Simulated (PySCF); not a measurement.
# C₃H₇BFP: core binding energies at several levels of theory

Aim: compute the core binding energies of C₃H₇BFP (`FCC#C[BH2-][PH3+]`) at several levels, and see how far they spread and what each costs.

Programs: PySCF 2.14.0, with density-fitted response routines of our own. Each step states its level of theory. These are calculated values for one molecule in the gas phase, unless marked as measured. Atoms count from 0, in the outputs and in this text.

### 1 The molecule as given

13 atoms, charge 0, multiplicity 1; geometry from: GFN2-xTB. The atoms were then displaced at random by about 0.01 Å, so the start is not that level's minimum.

Bonds of the start (Å): F0–C1 1.37, C1–C2 1.47, C2–C3 1.15, C3–B4 1.60, B4–P5 1.94, C1–H6 1.10, C1–H7 1.10, B4–H8 1.16, B4–H9 1.20, P5–H10 1.39, P5–H11 1.38, P5–H12 1.41.

### 2 Relaxing the molecule at PBE0-D3(BJ)/def2-SVP

What the job is given:

```
{"job": {"xc": "PBE0", "basis": "def2-SVP", "d3": "d3bj", "grid": 1, "shake": 0.01, "kind": "geom"}, "charge": 0, "multiplicity": 1}
F      2.970550     0.965350     0.726020
C      2.643370    -0.365350     0.661790
C      1.235110    -0.570720     0.309870
C      0.126340    -0.697540     0.027100
B     -1.410350    -0.896880    -0.351690
P     -1.931510     0.962090    -0.496540
H      3.325340    -0.797660    -0.091600
H      2.895100    -0.768080     1.649560
H     -1.580460    -1.381920    -1.390720
H     -2.065680    -1.366260     0.543640
H     -1.743490     1.757540     0.622530
H     -1.225910     1.737920    -1.391710
H     -3.232590     1.404640    -0.828580
```

Run with:

```sh
$ OMP_NUM_THREADS=1 python probes_run.py task.json out
```

This one command runs all jobs of the session in turn.

Standard output:

```text
step   0  E = -583.79137759  max force = 0.170024
step   1  E = -583.80600459  max force = 0.022404
step   2  E = -583.80676881  max force = 0.005455
step   3  E = -583.80696536  max force = 0.002579
step   4  E = -583.80702818  max force = 0.002724
step   5  E = -583.80705876  max force = 0.000646
step   6  E = -583.80706292  max force = 0.000353
optimisation converged
```

Run time: 40 s. Hardware: 1 thread of Arm Neoverse V1, shared host; peak memory 0.51 GiB.

Relaxation path:

```
step  energy from step 0 (eV)  largest force component (eV/Å)
   0                   0.0000                          8.7430
   1                  -0.3980                          1.1521
   2                  -0.4188                          0.2805
   3                  -0.4242                          0.1326
   4                  -0.4259                          0.1401
   5                  -0.4267                          0.0332
   6                  -0.4268                          0.0182
```

Close pairs (by a distance rule), those that changed most:

```
  bond  before (Å)  after (Å)  change (Å)
 C2–C3       1.151      1.219      +0.068
 B4–H8       1.159      1.222      +0.062
 C3–B4       1.595      1.559      -0.037
P5–H11       1.379      1.415      +0.036
P5–H10       1.386      1.415      +0.029
 B4–H9       1.205      1.222      +0.017
 B4–P5       1.936      1.949      +0.013
 C1–C2       1.466      1.456      -0.010
```

The next job starts from the end point, and lists it.

```
                         at the end point                value
  point group (found at 0.08 Å tolerance)                   Cs
rotational constants (GHz, main isotopes)  6.245, 1.022, 0.897
                        dipole moment (D)                 3.62
```

### 3 Core holes by ΔSCF: SCAN, X2C

What the job is given:

```
{"job": {"kind": "xps"}, "charge": 0, "multiplicity": 1}
F      3.114629     0.806256     0.885906
C      2.665541    -0.492257     0.803631
C      1.263369    -0.561036     0.418672
C      0.090175    -0.643059     0.096799
B     -1.410761    -0.660231    -0.322765
P     -1.824207     1.235748    -0.503522
H      3.290767    -1.027281     0.066838
H      2.816323    -0.973782     1.786300
H     -1.651213    -1.110855    -1.432479
H     -2.200948    -1.038174     0.528787
H     -1.643161     2.034082     0.650273
H     -1.064339     1.965876    -1.447516
H     -3.141836     1.595846    -0.878491
```

Level: delta-SCF UKS SCAN, pcX-2 on the ionised atom, pcseg-1 elsewhere, spin-free X2C.

Standard output:

```text
ground state, core basis on atom 0 (F), 154 functions
  cycle   1  E = -585.17745482  |g| = 6.69e-01
  cycle   2  E = -585.00229648  |g| = 1.13e+00
  cycle   3  E = -585.25997293  |g| = 2.74e-01
  cycle   4  E = -585.27876644  |g| = 8.99e-02
  cycle   5  E = -585.28051982  |g| = 3.22e-02
  cycle   6  E = -585.28077063  |g| = 6.54e-03
  cycle   7  E = -585.28078158  |g| = 1.85e-03
  cycle   8  E = -585.28078592  |g| = 7.23e-04
  cycle   9  E = -585.28078313  |g| = 1.60e-04
  E(ground) = -585.30822494 Eh
hole in F 1s of atom 0
  cycle   1  E = -558.94473211  |g| = 2.58e+00
  cycle   2  E = -558.09641155  |g| = 2.43e+00
  cycle   3  E = -559.32082656  |g| = 9.53e-01
  cycle   4  E = -559.54851754  |g| = 7.08e-01
  cycle   5  E = -559.81383398  |g| = 2.34e-01
  cycle   6  E = -559.84123224  |g| = 6.53e-02
  cycle   7  E = -559.84332400  |g| = 1.34e-02
  cycle   8  E = -559.84341984  |g| = 5.91e-03
  cycle   9  E = -559.84344537  |g| = 1.08e-03
  cycle  10  E = -559.84344740  |g| = 5.28e-04
  cycle  11  E = -559.84344711  |g| = 3.64e-04
  E(ion) = -559.87727553 Eh   <S^2> = 0.7586   hole on atom = 1.000   binding energy = 692.011 eV
ground state, core basis on atom 1 (C), 154 functions
  cycle   1  E = -585.23889703  |g| = 8.25e-02
  cycle   2  E = -585.23753925  |g| = 1.08e-01
  cycle   3  E = -585.23928612  |g| = 2.95e-02
  cycle   4  E = -585.23925601  |g| = 2.91e-02
  cycle   5  E = -585.23948256  |g| = 1.92e-03
  cycle   6  E = -585.23948190  |g| = 2.57e-04
  E(ground) = -585.26423663 Eh
hole in C 1s of atom 1
  cycle   1  E = -573.90534858  |g| = 1.50e+00
  cycle   2  E = -570.50134477  |g| = 2.66e+00
  cycle   3  E = -573.76781149  |g| = 1.11e+00
  cycle   4  E = -574.32431059  |g| = 5.39e-01
  cycle   5  E = -574.43661656  |g| = 2.02e-01
  cycle   6  E = -574.44866450  |g| = 1.42e-01
  cycle   7  E = -574.45696139  |g| = 2.04e-02
  cycle   8  E = -574.45718584  |g| = 7.60e-03
  cycle   9  E = -574.45723152  |g| = 3.04e-03
  cycle  10  E = -574.45724339  |g| = 2.10e-03
  cycle  11  E = -574.45725053  |g| = 1.35e-03
  cycle  12  E = -574.45725627  |g| = 7.94e-04
  cycle  13  E = -574.45726003  |g| = 5.41e-04
  cycle  14  E = -574.45726099  |g| = 4.13e-04
  E(ion) = -574.48272249 Eh   <S^2> = 0.7737   hole on atom = 1.000   binding energy = 293.380 eV
ground state, core basis on atom 2 (C), 154 functions
  cycle   1  E = -585.23957473  |g| = 6.03e-02
  cycle   2  E = -585.23909060  |g| = 4.98e-02
  cycle   3  E = -585.23877359  |g| = 5.99e-02
  cycle   4  E = -585.23968679  |g| = 1.02e-02
  cycle   5  E = -585.23971019  |g| = 1.34e-03
  cycle   6  E = -585.23971302  |g| = 3.82e-04
  E(ground) = -585.26612059 Eh
hole in C 1s of atom 2
  cycle   1  E = -574.01437008  |g| = 1.52e+00
  cycle   2  E = -572.35354143  |g| = 2.25e+00
  cycle   3  E = -574.44193965  |g| = 5.29e-01
  cycle   4  E = -574.54360097  |g| = 3.38e-01
  cycle   5  E = -574.59176336  |g| = 1.27e-01
  cycle   6  E = -574.59939337  |g| = 4.88e-02
  cycle   7  E = -574.60060011  |g| = 1.71e-02
  cycle   8  E = -574.60083202  |g| = 1.10e-02
  cycle   9  E = -574.60098864  |g| = 5.93e-03
  cycle  10  E = -574.60108879  |g| = 2.38e-03
  cycle  11  E = -574.60109602  |g| = 9.47e-04
  cycle  12  E = -574.60109784  |g| = 3.42e-04
  E(ion) = -574.62640627 Eh   <S^2> = 0.8319   hole on atom = 1.000   binding energy = 289.521 eV
ground state, core basis on atom 3 (C), 154 functions
  cycle   1  E = -585.23897100  |g| = 6.37e-02
  cycle   2  E = -585.23737676  |g| = 8.45e-02
  cycle   3  E = -585.23851544  |g| = 5.14e-02
  cycle   4  E = -585.23920405  |g| = 8.43e-03
  cycle   5  E = -585.23922136  |g| = 1.32e-03
  cycle   6  E = -585.23922167  |g| = 2.66e-04
  E(ground) = -585.26498466 Eh
hole in C 1s of atom 3
  cycle   1  E = -574.01795571  |g| = 1.51e+00
  cycle   2  E = -572.69257106  |g| = 2.10e+00
  cycle   3  E = -574.31863487  |g| = 7.65e-01
  cycle   4  E = -574.49880780  |g| = 4.30e-01
  cycle   5  E = -574.58543362  |g| = 1.62e-01
  cycle   6  E = -574.59878156  |g| = 5.45e-02
  cycle   7  E = -574.60002077  |g| = 1.89e-02
  cycle   8  E = -574.60044001  |g| = 1.05e-02
  cycle   9  E = -574.60070665  |g| = 7.12e-03
  cycle  10  E = -574.60089958  |g| = 3.19e-03
  cycle  11  E = -574.60092070  |g| = 1.75e-03
  cycle  12  E = -574.60092436  |g| = 6.84e-04
  cycle  13  E = -574.60092481  |g| = 1.73e-04
  E(ion) = -574.62553592 Eh   <S^2> = 0.8618   hole on atom = 1.000   binding energy = 289.514 eV
ground state, core basis on atom 4 (B), 154 functions
  cycle   1  E = -585.22648864  |g| = 5.33e-02
  cycle   2  E = -585.22503176  |g| = 7.85e-02
  cycle   3  E = -585.22632790  |g| = 4.01e-02
  cycle   4  E = -585.22674197  |g| = 8.76e-03
  cycle   5  E = -585.22676437  |g| = 9.85e-04
  cycle   6  E = -585.22676514  |g| = 3.40e-04
  E(ground) = -585.25337534 Eh
hole in B 1s of atom 4
  cycle   1  E = -577.65139697  |g| = 1.18e+00
  cycle   2  E = -576.01993498  |g| = 1.87e+00
  cycle   3  E = -577.74475730  |g| = 7.74e-01
  cycle   4  E = -577.99210571  |g| = 4.08e-01
  cycle   5  E = -578.06154605  |g| = 1.80e-01
  cycle   6  E = -578.07454432  |g| = 6.29e-02
  cycle   7  E = -578.07611562  |g| = 1.59e-02
  cycle   8  E = -578.07624603  |g| = 5.79e-03
  cycle   9  E = -578.07627834  |g| = 2.55e-03
  cycle  10  E = -578.07628799  |g| = 1.62e-03
  cycle  11  E = -578.07629310  |g| = 1.02e-03
  cycle  12  E = -578.07629772  |g| = 6.07e-04
  cycle  13  E = -578.07629833  |g| = 3.72e-04
  E(ion) = -578.10435502 Eh   <S^2> = 0.7749   hole on atom = 1.000   binding energy = 194.535 eV
ground state, core basis on atom 5 (P), 165 functions
  cycle   1  E = -585.34942623  |g| = 3.39e-01
  cycle   2  E = -585.34933965  |g| = 3.28e-02
  cycle   3  E = -585.34832832  |g| = 6.76e-02
  cycle   4  E = -585.34957018  |g| = 1.85e-02
  cycle   5  E = -585.34965905  |g| = 2.95e-03
  cycle   6  E = -585.34965953  |g| = 6.16e-04
  cycle   7  E = -585.34966073  |g| = 1.01e-04
  E(ground) = -585.34482276 Eh
hole in P 1s of atom 5
  cycle   1  E = -505.12096293  |g| = 4.72e+00
  cycle   2  E = -499.70095368  |g| = 3.45e+00
  cycle   3  E = -475.29897716  |g| = 4.66e+00
  cycle   4  E = -505.78216760  |g| = 1.01e+00
  cycle   5  E = -505.69239648  |g| = 1.11e+00
  cycle   6  E = -506.18663306  |g| = 3.88e-01
  cycle   7  E = -506.25516529  |g| = 1.26e-01
  cycle   8  E = -506.26209364  |g| = 5.50e-02
  cycle   9  E = -506.26362986  |g| = 8.28e-03
  cycle  10  E = -506.26367542  |g| = 2.43e-03
  cycle  11  E = -506.26367729  |g| = 9.17e-04
  cycle  12  E = -506.26367820  |g| = 3.01e-04
  E(ion) = -506.25940475 Eh   <S^2> = 0.7520   hole on atom = 1.000   binding energy = 2152.024 eV
hole in P 2p of atom 5
  cycle   1  E = -579.85854939  |g| = 1.39e+00
  cycle   2  E = -575.36192116  |g| = 2.55e+00
  cycle   3  E = -579.63217097  |g| = 9.79e-01
  cycle   4  E = -580.16673209  |g| = 3.78e-01
  cycle   5  E = -580.12446092  |g| = 4.57e-01
  cycle   6  E = -580.23967599  |g| = 9.40e-02
  cycle   7  E = -580.24455326  |g| = 3.12e-02
  cycle   8  E = -580.24502999  |g| = 9.83e-03
  cycle   9  E = -580.24506516  |g| = 4.41e-03
  cycle  10  E = -580.24507758  |g| = 1.13e-03
  cycle  11  E = -580.24507903  |g| = 4.05e-04
  E(ion) = -580.24976495 Eh   <S^2> = 0.7536   hole on atom = 1.002   binding energy = 138.644 eV
  2p3/2 = 138.417 eV   2p1/2 = 139.309 eV
```

Wall time 50 s (1 thread of Arm Neoverse V1, shared host); peak memory 0.54 GiB.

The holes in one table. −ε is the ground-state orbital energy:

```
     hole  stands for                      environment  ΔSCF (eV; 2p as the shell's mean)  −ε (eV)   ⟨S²⟩
F1s on F0          F0        fluorine on an sp3 carbon                             692.01    666.2  0.759
C1s on C1          C1  propargylic sp3 CH2 bonded to F                             293.38    276.1  0.774
C1s on C2          C2                    alkyne carbon                             289.52    273.1  0.832
C1s on C3          C3                    alkyne carbon                  289.51 (doubtful)    273.0  0.862
B1s on B4          B4        boron bonded to C, P, 2 H                             194.53    179.2  0.775
P1s on P5          P5      phosphorus bonded to B, 3 H                            2152.02   2094.6  0.752
P2p on P5          P5      phosphorus bonded to B, 3 H                             138.71    127.6  0.754
```

Doubtful: the ion did not converge, its hole moved, or its ⟨S²⟩ is well above 0.75. Rows just under that mark are hardly safer.

With the spin-orbit splitting: P5 2p3/2 138.42, 2p1/2 139.31 eV. The table gives each 2p level as the mean over the whole 2p shell (two parts 2p3/2, one part 2p1/2), which differs a little from the single hole in the log.

### 4 X-ray photoelectron lines: B3LYP, X2C

The job, as its differences from that of step 3:

```diff
@@ -1,2 +1,2 @@
-{"job": {"kind": "xps"}, "charge": 0, "multiplicity": 1}
+{"job": {"kind": "xps", "xc": "B3LYP"}, "charge": 0, "multiplicity": 1}
 F      3.114629     0.806256     0.885906
```

Method: delta-SCF UKS B3LYP, pcX-2 on the ionised atom, pcseg-1 elsewhere, spin-free X2C.

Standard output:

```text
ground state, core basis on atom 0 (F), 154 functions
  cycle   1  E = -585.31546212  |g| = 6.33e-01
  cycle   2  E = -585.20946656  |g| = 9.82e-01
  cycle   3  E = -585.39664785  |g| = 2.06e-01
  cycle   4  E = -585.40658344  |g| = 6.98e-02
  cycle   5  E = -585.40759497  |g| = 2.39e-02
  cycle   6  E = -585.40773597  |g| = 3.74e-03
  cycle   7  E = -585.40773843  |g| = 1.04e-03
  cycle   8  E = -585.40773924  |g| = 1.77e-04
  E(ground) = -585.40734564 Eh
hole in F 1s of atom 0
  cycle   1  E = -559.08292155  |g| = 2.60e+00
  cycle   2  E = -558.56998199  |g| = 2.35e+00
  cycle   3  E = -559.69609984  |g| = 7.45e-01
  cycle   4  E = -559.79268011  |g| = 5.88e-01
  cycle   5  E = -559.97416751  |g| = 1.59e-01
  cycle   6  E = -559.98605205  |g| = 4.65e-02
  cycle   7  E = -559.98705784  |g| = 6.49e-03
  cycle   8  E = -559.98708354  |g| = 2.13e-03
  cycle   9  E = -559.98708655  |g| = 3.36e-04
  E(ion) = -559.98688398 Eh   <S^2> = 0.7557   hole on atom = 1.000   binding energy = 691.726 eV
ground state, core basis on atom 1 (C), 154 functions
  cycle   1  E = -585.35918419  |g| = 6.40e-02
  cycle   2  E = -585.35847057  |g| = 8.12e-02
  cycle   3  E = -585.35953036  |g| = 1.88e-02
  cycle   4  E = -585.35953835  |g| = 1.71e-02
  cycle   5  E = -585.35961019  |g| = 1.17e-03
  cycle   6  E = -585.35961063  |g| = 1.05e-04
  E(ground) = -585.35943241 Eh
hole in C 1s of atom 1
  cycle   1  E = -574.02936840  |g| = 1.50e+00
  cycle   2  E = -570.96532100  |g| = 2.55e+00
  cycle   3  E = -574.06770858  |g| = 9.76e-01
  cycle   4  E = -574.47963770  |g| = 4.70e-01
  cycle   5  E = -574.56106549  |g| = 1.63e-01
  cycle   6  E = -574.56998987  |g| = 1.11e-01
  cycle   7  E = -574.57486301  |g| = 1.51e-02
  cycle   8  E = -574.57497020  |g| = 4.25e-03
  cycle   9  E = -574.57498460  |g| = 1.08e-03
  cycle  10  E = -574.57498442  |g| = 6.60e-04
  cycle  11  E = -574.57498584  |g| = 2.94e-04
  E(ion) = -574.57485761 Eh   <S^2> = 0.7608   hole on atom = 1.000   binding energy = 293.463 eV
ground state, core basis on atom 2 (C), 154 functions
  cycle   1  E = -585.36052829  |g| = 4.68e-02
  cycle   2  E = -585.36039172  |g| = 3.44e-02
  cycle   3  E = -585.36047304  |g| = 2.68e-02
  cycle   4  E = -585.36061399  |g| = 1.09e-02
  cycle   5  E = -585.36064215  |g| = 8.55e-04
  cycle   6  E = -585.36064249  |g| = 1.86e-04
  E(ground) = -585.36032210 Eh
hole in C 1s of atom 2
  cycle   1  E = -574.13876657  |g| = 1.52e+00
  cycle   2  E = -572.98935376  |g| = 2.07e+00
  cycle   3  E = -574.59139963  |g| = 5.01e-01
  cycle   4  E = -574.66520989  |g| = 3.17e-01
  cycle   5  E = -574.71023374  |g| = 8.45e-02
  cycle   6  E = -574.71447420  |g| = 2.02e-02
  cycle   7  E = -574.71469736  |g| = 6.03e-03
  cycle   8  E = -574.71473747  |g| = 4.03e-03
  cycle   9  E = -574.71476143  |g| = 1.77e-03
  cycle  10  E = -574.71477179  |g| = 6.58e-04
  cycle  11  E = -574.71477236  |g| = 1.49e-04
  E(ion) = -574.71447782 Eh   <S^2> = 0.7783   hole on atom = 1.000   binding energy = 289.688 eV
ground state, core basis on atom 3 (C), 154 functions
  cycle   1  E = -585.35967148  |g| = 4.73e-02
  cycle   2  E = -585.35898488  |g| = 5.79e-02
  cycle   3  E = -585.35958774  |g| = 3.03e-02
  cycle   4  E = -585.35981449  |g| = 3.34e-03
  cycle   5  E = -585.35981989  |g| = 3.38e-04
  E(ground) = -585.35942256 Eh
hole in C 1s of atom 3
  cycle   1  E = -574.14287480  |g| = 1.52e+00
  cycle   2  E = -573.11095533  |g| = 2.01e+00
  cycle   3  E = -574.50550220  |g| = 6.77e-01
  cycle   4  E = -574.65427199  |g| = 3.39e-01
  cycle   5  E = -574.71201802  |g| = 7.63e-02
  cycle   6  E = -574.71474302  |g| = 2.38e-02
  cycle   7  E = -574.71497499  |g| = 7.50e-03
  cycle   8  E = -574.71504645  |g| = 3.91e-03
  cycle   9  E = -574.71508990  |g| = 2.19e-03
  cycle  10  E = -574.71510855  |g| = 5.86e-04
  cycle  11  E = -574.71510915  |g| = 2.02e-04
  E(ion) = -574.71476750 Eh   <S^2> = 0.7860   hole on atom = 1.000   binding energy = 289.656 eV
ground state, core basis on atom 4 (B), 154 functions
  cycle   1  E = -585.34939026  |g| = 3.28e-02
  cycle   2  E = -585.34938669  |g| = 1.23e-02
  cycle   3  E = -585.34936866  |g| = 1.51e-02
  cycle   4  E = -585.34942008  |g| = 5.06e-03
  cycle   5  E = -585.34942618  |g| = 2.98e-04
  E(ground) = -585.34904698 Eh
hole in B 1s of atom 4
  cycle   1  E = -577.75926709  |g| = 1.18e+00
  cycle   2  E = -577.22941753  |g| = 1.43e+00
  cycle   3  E = -578.07519688  |g| = 4.75e-01
  cycle   4  E = -578.12865922  |g| = 3.54e-01
  cycle   5  E = -578.19167029  |g| = 3.90e-02
  cycle   6  E = -578.19236954  |g| = 1.32e-02
  cycle   7  E = -578.19246599  |g| = 2.53e-03
  cycle   8  E = -578.19247011  |g| = 1.24e-03
  cycle   9  E = -578.19247105  |g| = 6.40e-04
  cycle  10  E = -578.19247248  |g| = 3.01e-04
  E(ion) = -578.19213178 Eh   <S^2> = 0.7594   hole on atom = 1.000   binding energy = 194.750 eV
ground state, core basis on atom 5 (P), 165 functions
  cycle   1  E = -585.45213015  |g| = 1.93e-01
  cycle   2  E = -585.45223767  |g| = 3.66e-02
  cycle   3  E = -585.45226984  |g| = 2.11e-02
  cycle   4  E = -585.45231687  |g| = 1.01e-02
  cycle   5  E = -585.45234320  |g| = 2.15e-03
  cycle   6  E = -585.45234442  |g| = 2.19e-04
  E(ground) = -585.45202985 Eh
hole in P 1s of atom 5
  cycle   1  E = -505.29301189  |g| = 4.76e+00
  cycle   2  E = -502.14937891  |g| = 2.97e+00
  cycle   3  E = -489.92152958  |g| = 3.49e+00
  cycle   4  E = -506.30483451  |g| = 4.81e-01
  cycle   5  E = -506.25657009  |g| = 5.96e-01
  cycle   6  E = -506.40929271  |g| = 1.98e-01
  cycle   7  E = -506.42884373  |g| = 3.32e-02
  cycle   8  E = -506.42924349  |g| = 1.41e-02
  cycle   9  E = -506.42930911  |g| = 2.17e-03
  cycle  10  E = -506.42931149  |g| = 6.47e-04
  cycle  11  E = -506.42931262  |g| = 1.99e-04
  E(ion) = -506.42896350 Eh   <S^2> = 0.7518   hole on atom = 1.000   binding energy = 2150.327 eV
hole in P 2p of atom 5
  cycle   1  E = -579.98499822  |g| = 1.37e+00
  cycle   2  E = -577.65722737  |g| = 2.12e+00
  cycle   3  E = -580.03516755  |g| = 6.88e-01
  cycle   4  E = -580.33395537  |g| = 2.34e-01
  cycle   5  E = -580.32490183  |g| = 2.67e-01
  cycle   6  E = -580.36033609  |g| = 5.67e-02
  cycle   7  E = -580.36207933  |g| = 1.18e-02
  cycle   8  E = -580.36214333  |g| = 4.10e-03
  cycle   9  E = -580.36214904  |g| = 1.20e-03
  cycle  10  E = -580.36215066  |g| = 3.25e-04
  E(ion) = -580.36178767 Eh   <S^2> = 0.7522   hole on atom = 1.002   binding energy = 138.513 eV
  2p3/2 = 138.279 eV   2p1/2 = 139.164 eV
```

Run time: 63 s. Hardware: 1 thread of Arm Neoverse V1, shared host; peak memory 0.71 GiB.

The holes in one table. −ε is the ground-state orbital energy:

```
     hole  stands for                      environment  ΔSCF (eV; 2p as the shell's mean)  −ε (eV)   ⟨S²⟩
F1s on F0          F0        fluorine on an sp3 carbon                             691.73    671.6  0.756
C1s on C1          C1  propargylic sp3 CH2 bonded to F                             293.46    279.4  0.761
C1s on C2          C2                    alkyne carbon                             289.69    276.4  0.778
C1s on C3          C3                    alkyne carbon                             289.66    276.3  0.786
B1s on B4          B4        boron bonded to C, P, 2 H                             194.75    182.8  0.759
P1s on P5          P5      phosphorus bonded to B, 3 H                            2150.33   2104.1  0.752
P2p on P5          P5      phosphorus bonded to B, 3 H                             138.57    129.9  0.752
```

With the spin-orbit splitting: P5 2p3/2 138.28, 2p1/2 139.16 eV. The table gives each 2p level as the mean over the whole 2p shell (two parts 2p3/2, one part 2p1/2), which differs a little from the single hole in the log.

(Part 1 of 4 ends here.)
